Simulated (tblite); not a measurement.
# InHCl2O (SMILES [OH][In]([Cl])[Cl]) at GFN1-xTB

Aim: the electronic atomisation energy of InHCl2O at GFN1-xTB, from 5 runs. 

The results are computed with tblite 0.8.0.

### Step 1. The system as given

InHCl2O has 5 atoms, charge 0, and is taken as a singlet. SMILES: `[OH][In]([Cl])[Cl]`. The shape was relaxed beforehand at GFN1-xTB. This is one conformer, not always the lowest.

Bond lengths: O1–In2 1.963 Å, In2–Cl3 2.312 Å, In2–Cl4 2.292 Å, O1–H5 0.961 Å. Angles: O1–In2–Cl3 117.9°, O1–In2–Cl4 118.5°, Cl3–In2–Cl4 123.5°, In2–O1–H5 113.4°.

### Step 2. Vibrational wavenumbers at GFN1-xTB

Contents of geom.xyz:

```xyz
5

O     -0.340350     1.487412    -0.133335
In    -0.085225    -0.458479    -0.101146
Cl     1.745751    -1.292073     1.037155
Cl    -1.610138    -1.780432    -1.188437
H      0.339862     1.969873     0.344263
```

Contents of xtb_job.py:

```python
import json
import numpy as np
from tblite.interface import Calculator
from tblite.interface import symbols_to_numbers
from ase.data import atomic_masses

symbols = list(map(str, np.loadtxt("geom.xyz", skiprows=2, usecols=0, dtype=str, ndmin=1)))
numbers = np.array(symbols_to_numbers(symbols))
positions = np.loadtxt("geom.xyz", skiprows=2, usecols=(1, 2, 3), ndmin=2) / 0.5291772

calculator = Calculator("GFN1-xTB", numbers, positions, charge=0, uhf=0)
calculator.set("verbosity", 0)
calculator.set("accuracy", 0.01)
wfn = calculator.singlepoint()
h = 0.005  # bohr
n = positions.size
H, D = np.zeros((n, n)), np.zeros((n, 3))
for a in range(n):
    g, d = [], []
    for sign in (1, -1):
        x = positions.ravel().copy()
        x[a] += sign * h
        calculator.update(x.reshape(-1, 3))
        y = calculator.singlepoint()
        g.append(y.get('gradient').ravel())
        d.append(y.get('dipole'))
    H[a], D[a] = (g[0] - g[1]) / (2 * h), (d[0] - d[1]) / (2 * h)
mass = np.repeat(atomic_masses[numbers], 3)
H = (H + H.T) / 2 / np.sqrt(np.outer(mass, mass))
# project out translations and rotations
com = positions - atomic_masses[numbers] @ positions / atomic_masses[numbers].sum()
T = [np.tile(v, len(numbers)) for v in np.eye(3)] + [np.cross(com, v).ravel() for v in np.eye(3)]
U, sv, _ = np.linalg.svd((np.array(T) * np.sqrt(mass)).T)
Q = U[:, (sv > 1e-3 * sv.max()).sum():]
w, V = np.linalg.eigh(Q.T @ H @ Q)
freq = np.sign(w) * np.sqrt(np.abs(w)) * 5140.487
inten = (((Q @ V).T / np.sqrt(mass)) @ D) ** 2
inten = inten.sum(axis=1) * 974.88
print(f"E = {wfn.get('energy'):.8f} Eh, max gradient {np.abs(wfn.get('gradient')).max():.2e} Eh/bohr")
print("mode   frequency/cm^-1   IR/(km/mol)")
for i, (v, s) in enumerate(zip(freq, inten), 1):
    print(f"{i:4d} {v:14.2f} {s:14.3f}")
zpe = freq[freq > 0].sum() / 2 / 219474.63
print(f"imaginary modes: {(freq < -10).sum()}, zero-point energy {zpe:.6f} Eh = {zpe * 2625.4996:.4f} kJ/mol")
out = {k: np.asarray(wfn.get(k)).tolist() for k in ("energy", "gradient", "charges", "dipole", "orbital-energies", "orbital-occupations")}
out.update(symbols=symbols, positions=(positions * 0.529177210903).tolist(), frequencies=freq.tolist(), intensities=inten.tolist(), zpe=zpe)
json.dump(out, open("results.json", "w"))
```

Started as:

```sh
$ python xtb_job.py
```

Output:

```text
E = -15.34106706 Eh, max gradient 6.50e-06 Eh/bohr
mode   frequency/cm^-1   IR/(km/mol)
   1          52.71         34.180
   2          73.75         10.650
   3         104.89         16.924
   4         259.62        274.969
   5         332.07          6.903
   6         389.94        151.324
   7         490.07        121.573
   8         694.28        226.197
   9        3680.88         41.494
imaginary modes: 0, zero-point energy 0.013847 Eh = 36.3557 kJ/mol
```

Wall time 0.64 s (1 thread of Intel Xeon at 2.70GHz, shared host).

### Step 3. The Cl atom: the energy at GFN1-xTB

Contents of job.py:

```python
import json
import numpy as np
from tblite.interface import Calculator

symbols = ["Cl"]
numbers = np.array([17])
positions = np.array([
    [0.000000, 0.000000, 0.000000],
]) / 0.52917721  # angstrom to bohr

tb = Calculator("GFN1-xTB", numbers, positions, charge=0, uhf=1)
tb.set("verbosity", 0)
tb.set("accuracy", 0.1)
tb.add("spin-polarization", 1.0)
result = tb.singlepoint()

print(f"total energy: {result.get('energy') * 2625.4996:.8f} kJ/mol")
eps = np.atleast_2d(result.get("orbital-energies")) * 27.211386
occ = np.atleast_2d(result.get("orbital-occupations"))
filled = occ.sum(axis=0) if eps.shape[0] == 1 else occ[0]
homo = np.nonzero(filled > 0.5)[0].max()
print("  MO   occupation   energy/eV")
for i in range(max(0, homo - 4), min(eps.shape[1], homo + 5)):
    print(f"{i + 1:4d} {filled[i]:10.4f} {eps[0, i]:12.4f}")
mu = result.get("dipole") * 2.541746
print(f"Dipole moment: {np.linalg.norm(mu):.4f} D, components " + " ".join(f"{c:.4f}" for c in mu))
q = result.get("charges")
print("Charges:", " ".join(f"{s}{i + 1}={c:+.4f}" for i, (s, c) in enumerate(zip(symbols, q))))
out = {k: np.asarray(result.get(k)).tolist() for k in ("energy", "gradient", "charges", "dipole", "orbital-energies", "orbital-occupations")}
out.update(symbols=symbols, positions=(positions * 0.529177210903).tolist())
json.dump(out, open("results.json", "w"))
```

Run the same way, it converges to -4.17438 Eh (log not shown).

### Step 4. The H atom: a single-point energy at GFN1-xTB

Contents of calc.py:

```python
"""GFN1-xTB single point with ASE"""
import json
import numpy as np
from ase import Atom, Atoms
from tblite.ase import TBLite
from ase.units import kcal, mol as mol_
from ase.units import Debye

atoms = Atoms([
    Atom("H", (0.000000, 0.000000, 0.000000)),
])
start = atoms.get_positions()

atoms.calc = TBLite(
    method="GFN1-xTB",
    multiplicity=2,
    accuracy=0.1,
    spin_polarization=1.0,
    verbosity=0,
)
print(f"E: {atoms.get_potential_energy() / (kcal / mol_):.6f} kcal/mol")
print(f"Dipole: {np.linalg.norm(atoms.get_dipole_moment()) / Debye:.4f} D")
print("Charges:", np.round(atoms.get_charges(), 4))
json.dump(dict(energy=atoms.get_potential_energy(), forces=atoms.get_forces().tolist(), dipole=atoms.get_dipole_moment().tolist(), charges=atoms.get_charges().tolist(),
               symbols=atoms.get_chemical_symbols(), start=start.tolist(), final=atoms.positions.tolist()), open("results.json", "w"))
```

Started as:

```sh
$ python calc.py
```

Output:

```text
E: -274.373481 kcal/mol
Dipole: 0.0000 D
Charges: [0.]
```

Run time: 0.28 s. Hardware: 1 thread of Intel Xeon at 2.70GHz, shared host.

### Step 5. The In atom: the energy at GFN1-xTB

Contents of run.py:

```python
import json
import numpy as np
from ase import Atoms
from ase.units import Bohr
from tblite.ase import TBLite
from ase.units import kcal, mol as mol_
from ase.units import Debye

molecule = Atoms(["In"], positions=Bohr * np.array([
    [0.000000, 0.000000, 0.000000],
]))
start = molecule.get_positions()

molecule.calc = TBLite(
    method="GFN1-xTB",
    charge=0,
    multiplicity=2,
    accuracy=0.1,
    spin_polarization=1.0,
    verbosity=0,
)
print(f"Potential energy: {molecule.get_potential_energy() / (kcal / mol_):.6f} kcal/mol")
print(f"Dipole: {np.linalg.norm(molecule.get_dipole_moment()) / Debye:.4f} D")
print("Charges:", np.round(molecule.get_charges(), 4))
json.dump(dict(energy=molecule.get_potential_energy(), forces=molecule.get_forces().tolist(), dipole=molecule.get_dipole_moment().tolist(), charges=molecule.get_charges().tolist(),
               symbols=molecule.get_chemical_symbols(), start=start.tolist(), final=molecule.positions.tolist()), open("results.json", "w"))
```

Started as:

```sh
$ python run.py
```

Output:

```text
Potential energy: -867.867434 kcal/mol
Dipole: 0.0000 D
Charges: [-0.]
```

It took 0.24 s on 1 thread of Intel Xeon at 2.70GHz, shared host.

### Step 6. The O atom: the energy at GFN1-xTB

Contents of input.xyz:

```xyz
1
start geometry
O      0.000000     0.000000     0.000000
```

Contents of run.py:

```python
import json
import numpy as np
from tblite.interface import Calculator
from tblite.interface import symbols_to_numbers

symbols = list(map(str, np.loadtxt("input.xyz", skiprows=2, usecols=0, dtype=str, ndmin=1)))
numbers = np.array(symbols_to_numbers(symbols))
positions = np.loadtxt("input.xyz", skiprows=2, usecols=(1, 2, 3), ndmin=2) / 0.529177210903

xtb = Calculator("GFN1-xTB", numbers, positions, charge=0, uhf=2)
xtb.set("verbosity", 0)
xtb.set("accuracy", 0.1)
xtb.add("spin-polarization", 1.0)
result = xtb.singlepoint()

print(f"E(total): {result.get('energy') * 627.5095:.8f} kcal/mol")
eps = np.atleast_2d(result.get("orbital-energies")) * 27.211386
occ = np.atleast_2d(result.get("orbital-occupations"))
filled = occ.sum(axis=0) if eps.shape[0] == 1 else occ[0]
homo = np.nonzero(filled > 0.5)[0].max()
print("  MO   occupation   energy/eV")
for i in range(max(0, homo - 4), min(eps.shape[1], homo + 5)):
    print(f"{i + 1:4d} {filled[i]:10.4f} {eps[0, i]:12.4f}")
mu = result.get("dipole") * 2.541746
print(f"dipole: {np.linalg.norm(mu):.4f} D, components " + " ".join(f"{c:.4f}" for c in mu))
q = result.get("charges")
print("Charges:", " ".join(f"{s}{i + 1}={c:+.4f}" for i, (s, c) in enumerate(zip(symbols, q))))
out = {k: np.asarray(result.get(k)).tolist() for k in ("energy", "gradient", "charges", "dipole", "orbital-energies", "orbital-occupations")}
out.update(symbols=symbols, positions=(positions * 0.529177210903).tolist())
json.dump(out, open("results.json", "w"))
```

Run the same way, it converges to -4.40654 Eh (log not shown).

### Step 7. Outcome

Level: GFN1-xTB.

| quantity | value |
| --- | --- |
| molecule: total energy | -15.34107 Eh |
| molecule: dipole moment | 1.79 D |
| molecule: HOMO energy | -12.55 eV |
| molecule: LUMO energy | -7.77 eV |
| molecule: HOMO–LUMO gap | 4.78 eV |
| molecule: largest force on an atom | 0.000 eV/Å |
| molecule: lowest harmonic wavenumber | 53 cm⁻¹ |
| molecule: highest harmonic wavenumber | 3681 cm⁻¹ |
| molecule: zero-point energy | 36.4 kJ/mol |
| Cl atom: total energy | -4.17438 Eh |
| Cl atom: dipole moment | 0.00 D |
| Cl atom: HOMO energy (α spin) | -13.32 eV |
| Cl atom: LUMO energy (α spin) | -1.53 eV |
| Cl atom: largest force on an atom | 0.000 eV/Å |
| H atom: total energy | -0.43724 Eh |
| H atom: dipole moment | 0.00 D |
| H atom: largest force on an atom | 0.000 eV/Å |
| In atom: total energy | -1.38303 Eh |
| In atom: dipole moment | 0.00 D |
| In atom: largest force on an atom | 0.000 eV/Å |
| O atom: total energy | -4.40654 Eh |
| O atom: dipole moment | 0.00 D |
| O atom: HOMO energy (α spin) | -19.40 eV |
| O atom: largest force on an atom | 0.000 eV/Å |
| electronic atomisation energy | 20.830 eV |

**Reading.** Taking the molecule apart into free atoms costs 20.83 eV (480 kcal/mol), before zero-point energy and without spin-orbit coupling. Tight-binding and semi-empirical models aren't fitted to free atoms, so this value can be far from the true one. All 9 modes are real, so the shape is a minimum at this level. Mulliken charges (molecule) run from -0.60 on O1 to +0.58 on In2.
